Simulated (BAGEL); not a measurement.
# One shape, several levels: doublet AlH5Se+

Wanted: a comparison of 4 runs (ROHF/6-31G*, UHF/6-31G*, ROHF/aug-cc-pVDZ, UHF/aug-cc-pVDZ) of doublet AlH5Se+. 

The calculation is run with BAGEL 1.2.2.

2 further runs of the same task are left out: 1 that didn't finish, 1 set aside as unsound or not needed.

### Step 1. The structure to begin with

AlH5Se+ has 7 atoms, charge +1, and is taken as a doublet. As SMILES of the parent species, `[AlH3-][SeH2+]`. The coordinates come from a PBE0-D4/def2-TZVP relaxation. That shape belongs to the parent species and isn't relaxed for this state.

Bond lengths: Al1–Se2 2.668 Å, Al1–H3 1.596 Å, Al1–H4 1.596 Å, Al1–H5 1.595 Å, Se2–H6 1.469 Å, Se2–H7 1.469 Å. Angles: Al1–Se2–H6 97.2°, Al1–Se2–H7 97.1°, Se2–Al1–H3 94.9°, Se2–Al1–H4 94.8°, Se2–Al1–H5 99.4°, H6–Se2–H7 91.6°, H3–Al1–H4 118.8°, H3–Al1–H5 118.8°, H4–Al1–H5 118.8°.

### Step 2. The energy at ROHF/6-31G(d) (density fitting with qzvpp-jkfit, spherical functions) (run 1)

The input, job.json:

```json
{ "bagel": [

{
  "title": "molecule",
  "basis": "6-31gs.json",
  "df_basis": "qzvpp-jkfit",
  "angstrom": true,
  "geometry": [
    { "atom": "Al", "xyz": [      -0.744200,      -0.592000,      -0.660600 ] },
    { "atom": "Se", "xyz": [       0.804900,       0.318800,       1.311000 ] },
    { "atom": "H", "xyz": [      -0.120900,      -2.061200,      -0.657100 ] },
    { "atom": "H", "xyz": [      -2.114600,      -0.336300,       0.116400 ] },
    { "atom": "H", "xyz": [      -0.317400,       0.420400,      -1.817200 ] },
    { "atom": "H", "xyz": [       2.044900,       0.436200,       0.531900 ] },
    { "atom": "H", "xyz": [       0.508400,       1.746200,       1.129900 ] }
  ]
},

{ "title": "rohf", "charge": 1, "nopen": 1 },

{ "title": "print", "file": "orbitals.molden", "orbitals": true }

]}
```

The basis set 6-31G* is read from a file made from the Basis Set Exchange's data (not shown).

Started as:

```bash
BAGEL_NUM_THREADS=1 BAGEL job.json > job.out
```

The log of the run:

```text
* using 1 threads per process

  ===============================================================
  ===============================================================

  *** Geometry ***

  { "atom" : "Al", "xyz" : [     -1.406334,     -1.118718,     -1.248353 ] },
  { "atom" : "Se", "xyz" : [      1.521041,      0.602445,      2.477431 ] },
  { "atom" : "H", "xyz" : [     -0.228468,     -3.895103,     -1.241739 ] },
  { "atom" : "H", "xyz" : [     -3.996015,     -0.635515,      0.219964 ] },
  { "atom" : "H", "xyz" : [     -0.599799,      0.794441,     -3.434010 ] },
  { "atom" : "H", "xyz" : [      3.864301,      0.824299,      1.005145 ] },
  { "atom" : "H", "xyz" : [      0.960737,      3.299840,      2.135202 ] },

  Number of auxiliary basis functions:      484

  Since a DF basis is specified, we compute 2- and 3-index integrals:
    o Being stored without compression. Storage requirement is 0.014 GB

  Number of basis functions:       60
  Number of electrons      :       52

    * METHOD: MOLECULE                             0.20

  *** Open-shell HF ***

  === Nuclear Repulsion ===
   147.6762542927

      * DIIS with orbital gradients will be used.

  === ROHF iteration (6-31gs.json) ===
      0      -2643.87985478          0.02194622           0.09
      1      -2643.93969677          0.00830097           0.09
      2      -2643.94897223          0.00475070           0.08
      3      -2643.95232043          0.00275638           0.09
      4      -2643.95497928          0.00161199           0.08
      5      -2643.95630506          0.00052863           0.08
      6      -2643.95688483          0.00016926           0.10
      7      -2643.95703770          0.00007494           0.09
      8      -2643.95701630          0.00002995           0.08
      9      -2643.95701898          0.00001195           0.08
     10      -2643.95702126          0.00000470           0.08
     11      -2643.95702245          0.00000230           0.08
     12      -2643.95702276          0.00000084           0.10
     13      -2643.95702250          0.00000019           0.08
     14      -2643.95702228          0.00000011           0.08
     15      -2643.95702227          0.00000006           0.08
     16      -2643.95702228          0.00000003           0.08
     17      -2643.95702228          0.00000001           0.09
     18      -2643.95702228          0.00000001           0.09
    * SCF iteration converged.

    * S^2 (ROHF) is 0.7500

    * Permanent dipole moment:
           (    0.288342,    -0.624378,     2.131993) a.u.

    * METHOD: ROHF                                 1.78

    * METHOD: PRINT                                0.01

  ===============================================================
```

Wall time 2.3 s (1 thread of Arm Neoverse V2, shared host); peak memory 0.089 GiB.

### Step 3. A single-point energy at UHF/6-31G(d) (density fitting with qzvpp-jkfit, spherical functions) (run 2)

The input, calc.json:

```json
{ "bagel" : [

{
  "title" : "molecule",
  "basis" : "6-31gs.json",
  "df_basis" : "qzvpp-jkfit",
  "angstrom" : "true",
  "geometry" : [
    { "atom" : "Al", "xyz" : [      -0.744200,      -0.592000,      -0.660600 ] },
    { "atom" : "Se", "xyz" : [       0.804900,       0.318800,       1.311000 ] },
    { "atom" : "H", "xyz" : [      -0.120900,      -2.061200,      -0.657100 ] },
    { "atom" : "H", "xyz" : [      -2.114600,      -0.336300,       0.116400 ] },
    { "atom" : "H", "xyz" : [      -0.317400,       0.420400,      -1.817200 ] },
    { "atom" : "H", "xyz" : [       2.044900,       0.436200,       0.531900 ] },
    { "atom" : "H", "xyz" : [       0.508400,       1.746200,       1.129900 ] }
  ]
},

{ "title" : "uhf", "charge" : 1, "nopen" : 1 },

{ "title" : "print", "file" : "orbitals.molden", "orbitals" : "true" }

]}
```

The basis set 6-31G* is read from a file made from the Basis Set Exchange's data (not shown).

Started as:

```bash
BAGEL_NUM_THREADS=1 BAGEL calc.json > calc.out
```

The log of the run:

```text
* using 1 threads per process

  ===============================================================
  ===============================================================

  *** Geometry ***

  { "atom" : "Al", "xyz" : [     -1.406334,     -1.118718,     -1.248353 ] },
  { "atom" : "Se", "xyz" : [      1.521041,      0.602445,      2.477431 ] },
  { "atom" : "H", "xyz" : [     -0.228468,     -3.895103,     -1.241739 ] },
  { "atom" : "H", "xyz" : [     -3.996015,     -0.635515,      0.219964 ] },
  { "atom" : "H", "xyz" : [     -0.599799,      0.794441,     -3.434010 ] },
  { "atom" : "H", "xyz" : [      3.864301,      0.824299,      1.005145 ] },
  { "atom" : "H", "xyz" : [      0.960737,      3.299840,      2.135202 ] },

  Number of auxiliary basis functions:      484

  Since a DF basis is specified, we compute 2- and 3-index integrals:
    o Being stored without compression. Storage requirement is 0.014 GB

  Number of basis functions:       60
  Number of electrons      :       52

    * METHOD: MOLECULE                             0.20

  *** Open-shell HF ***

  === Nuclear Repulsion ===
   147.6762542927

      * DIIS with orbital gradients will be used.

  === UHF iteration (6-31gs.json) ===
      0      -2643.87985478          0.02194622           0.09
      1      -2643.94569066          0.00801890           0.10
      2      -2643.95533576          0.00421872           0.11
      3      -2643.95761032          0.00193211           0.10
      4      -2643.95917615          0.00081892           0.13
      5      -2643.95946429          0.00034439           0.12
      6      -2643.95953848          0.00013983           0.08
      7      -2643.95956561          0.00009399           0.08
      8      -2643.95959492          0.00003823           0.12
      9      -2643.95960040          0.00001735           0.08
[... 15 lines of this table left out ...]
     25      -2643.95960160          0.00000003           0.09
     26      -2643.95960160          0.00000002           0.09
     27      -2643.95960160          0.00000001           0.09
     28      -2643.95960160          0.00000001           0.10
    * SCF iteration converged.

    * S^2 (UHF) is 0.7693

    * Permanent dipole moment:
           (    0.340877,    -0.535521,     2.073084) a.u.

    * METHOD: UHF                                  2.94

    * METHOD: PRINT                                0.01

  ===============================================================
```

It took 3.6 s on 1 thread of Arm Neoverse V2, shared host; peak memory 0.092 GiB.

### Step 4. A single-point energy at ROHF/aug-cc-pVDZ (density fitting with qzvpp-jkfit) (run 3)

The input, hf.json:

```json
{ "bagel" : [

{
  "title" : "molecule",
  "basis" : "aug-cc-pvdz.json",
  "df_basis" : "qzvpp-jkfit",
  "angstrom" : "true",
  "geometry" : [
    { "atom" : "Al", "xyz" : [      -0.744200,      -0.592000,      -0.660600 ] },
    { "atom" : "Se", "xyz" : [       0.804900,       0.318800,       1.311000 ] },
    { "atom" : "H", "xyz" : [      -0.120900,      -2.061200,      -0.657100 ] },
    { "atom" : "H", "xyz" : [      -2.114600,      -0.336300,       0.116400 ] },
    { "atom" : "H", "xyz" : [      -0.317400,       0.420400,      -1.817200 ] },
    { "atom" : "H", "xyz" : [       2.044900,       0.436200,       0.531900 ] },
    { "atom" : "H", "xyz" : [       0.508400,       1.746200,       1.129900 ] }
  ]
},

{
  "title" : "rohf",
  "charge" : 1,
  "nopen" : 1
},

{
  "title" : "print",
  "file" : "orbitals.molden",
  "orbitals" : "true"
}

]}
```

The basis set aug-cc-pVDZ is read from a file made from the Basis Set Exchange's data (not shown).

Started as:

```bash
BAGEL_NUM_THREADS=1 BAGEL hf.json > hf.out
```

The log of the run:

```text
* using 1 threads per process

  ===============================================================
  ===============================================================

  *** Geometry ***

  { "atom" : "Al", "xyz" : [     -1.406334,     -1.118718,     -1.248353 ] },
  { "atom" : "Se", "xyz" : [      1.521041,      0.602445,      2.477431 ] },
  { "atom" : "H", "xyz" : [     -0.228468,     -3.895103,     -1.241739 ] },
  { "atom" : "H", "xyz" : [     -3.996015,     -0.635515,      0.219964 ] },
  { "atom" : "H", "xyz" : [     -0.599799,      0.794441,     -3.434010 ] },
  { "atom" : "H", "xyz" : [      3.864301,      0.824299,      1.005145 ] },
  { "atom" : "H", "xyz" : [      0.960737,      3.299840,      2.135202 ] },

  Number of auxiliary basis functions:      484

  Since a DF basis is specified, we compute 2- and 3-index integrals:
    o Being stored without compression. Storage requirement is 0.045 GB

  Number of basis functions:      108
  Number of electrons      :       52

    * METHOD: MOLECULE                             0.25

  *** Open-shell HF ***

  === Nuclear Repulsion ===
   147.6762542927

      * DIIS with orbital gradients will be used.

  === ROHF iteration (aug-cc-pvdz.json) ===
      0      -2644.17615594          0.01669099           0.18
      1      -2644.23717022          0.00549012           0.17
      2      -2644.24871674          0.00291811           0.19
      3      -2644.25488587          0.00201164           0.18
      4      -2644.25848918          0.00102434           0.17
      5      -2644.25963580          0.00018712           0.19
      6      -2644.26013167          0.00005321           0.18
      7      -2644.26014271          0.00001967           0.18
      8      -2644.26012540          0.00000721           0.18
      9      -2644.26013077          0.00000311           0.18
     10      -2644.26013331          0.00000194           0.18
     11      -2644.26013358          0.00000092           0.18
     12      -2644.26013282          0.00000044           0.17
     13      -2644.26013289          0.00000017           0.17
     14      -2644.26013311          0.00000006           0.17
     15      -2644.26013308          0.00000003           0.18
     16      -2644.26013306          0.00000002           0.19
     17      -2644.26013306          0.00000001           0.18
    * SCF iteration converged.

    * S^2 (ROHF) is 0.7500

    * Permanent dipole moment:
           (    0.286826,    -0.586474,     2.043893) a.u.

    * METHOD: ROHF                                 3.44

    * METHOD: PRINT                                0.02

  ===============================================================
```

Run time: 4.2 s. Hardware: 1 thread of Arm Neoverse V2, shared host; peak memory 0.15 GiB.

### Step 5. The energy at UHF/aug-cc-pVDZ (density fitting with qzvpp-jkfit) (run 4)

The input, input.json:

```json
{ "bagel" : [

{
  "title" : "molecule",
  "basis" : "aug-cc-pvdz.json",
  "df_basis" : "qzvpp-jkfit",
  "angstrom" : "true",
  "geometry" : [
    { "atom" : "Al", "xyz" : [      -0.744200,      -0.592000,      -0.660600 ] },
    { "atom" : "Se", "xyz" : [       0.804900,       0.318800,       1.311000 ] },
    { "atom" : "H", "xyz" : [      -0.120900,      -2.061200,      -0.657100 ] },
    { "atom" : "H", "xyz" : [      -2.114600,      -0.336300,       0.116400 ] },
    { "atom" : "H", "xyz" : [      -0.317400,       0.420400,      -1.817200 ] },
    { "atom" : "H", "xyz" : [       2.044900,       0.436200,       0.531900 ] },
    { "atom" : "H", "xyz" : [       0.508400,       1.746200,       1.129900 ] }
  ]
},

{ "title" : "uhf", "charge" : 1, "nopen" : 1 },

{ "title" : "print", "file" : "orbitals.molden", "orbitals" : "true" }

]}
```

The basis set aug-cc-pVDZ is read from a file made from the Basis Set Exchange's data (not shown).

Started as:

```bash
BAGEL_NUM_THREADS=1 BAGEL input.json > input.out
```

The log of the run:

```text
* using 1 threads per process

  ===============================================================
  ===============================================================

  *** Geometry ***

  { "atom" : "Al", "xyz" : [     -1.406334,     -1.118718,     -1.248353 ] },
  { "atom" : "Se", "xyz" : [      1.521041,      0.602445,      2.477431 ] },
  { "atom" : "H", "xyz" : [     -0.228468,     -3.895103,     -1.241739 ] },
  { "atom" : "H", "xyz" : [     -3.996015,     -0.635515,      0.219964 ] },
  { "atom" : "H", "xyz" : [     -0.599799,      0.794441,     -3.434010 ] },
  { "atom" : "H", "xyz" : [      3.864301,      0.824299,      1.005145 ] },
  { "atom" : "H", "xyz" : [      0.960737,      3.299840,      2.135202 ] },

  Number of auxiliary basis functions:      484

  Since a DF basis is specified, we compute 2- and 3-index integrals:
    o Being stored without compression. Storage requirement is 0.045 GB

  Number of basis functions:      108
  Number of electrons      :       52

    * METHOD: MOLECULE                             0.25

  *** Open-shell HF ***

  === Nuclear Repulsion ===
   147.6762542927

      * DIIS with orbital gradients will be used.

  === UHF iteration (aug-cc-pvdz.json) ===
      0      -2644.17615594          0.01669099           0.18
      1      -2644.24357885          0.00528287           0.18
      2      -2644.25484816          0.00249231           0.23
      3      -2644.25944699          0.00153359           0.17
      4      -2644.26163963          0.00077590           0.17
      5      -2644.26246703          0.00026400           0.17
      6      -2644.26264093          0.00017102           0.17
      7      -2644.26271646          0.00011322           0.17
      8      -2644.26276652          0.00005673           0.18
      9      -2644.26278049          0.00002097           0.17
[... 20 lines of this table left out ...]
     30      -2644.26278480          0.00000002           0.21
     31      -2644.26278480          0.00000002           0.17
     32      -2644.26278480          0.00000002           0.17
     33      -2644.26278480          0.00000001           0.17
    * SCF iteration converged.

    * S^2 (UHF) is 0.7702

    * Permanent dipole moment:
           (    0.331767,    -0.508620,     1.989294) a.u.

    * METHOD: UHF                                  6.27

    * METHOD: PRINT                                0.02

  ===============================================================
```

Wall time 6.9 s (1 thread of Arm Neoverse V2, shared host); peak memory 0.15 GiB.

### Step 6. The series

```csv
run,level,energy (Eh),⟨S²⟩,wall time
1,"ROHF/6-31G* (density fitting with qzvpp-jkfit, spherical functions)",-2643.957022,0.750,2.3 s
2,"UHF/6-31G* (density fitting with qzvpp-jkfit, spherical functions)",-2643.959602,0.769,3.6 s
3,ROHF/aug-cc-pVDZ (density fitting with qzvpp-jkfit),-2644.260133,0.750,4.2 s
4,UHF/aug-cc-pVDZ (density fitting with qzvpp-jkfit),-2644.262785,0.770,6.9 s
```

### Step 7. Summary of results

| quantity | value |
| --- | --- |
| run 4: total energy | -2644.26278 Eh |
| run 4: ⟨S²⟩ | 0.770 |

In words: Over the runs the total energy spans 8.320 eV. All runs together took 17 s, the longest 6.9 s.
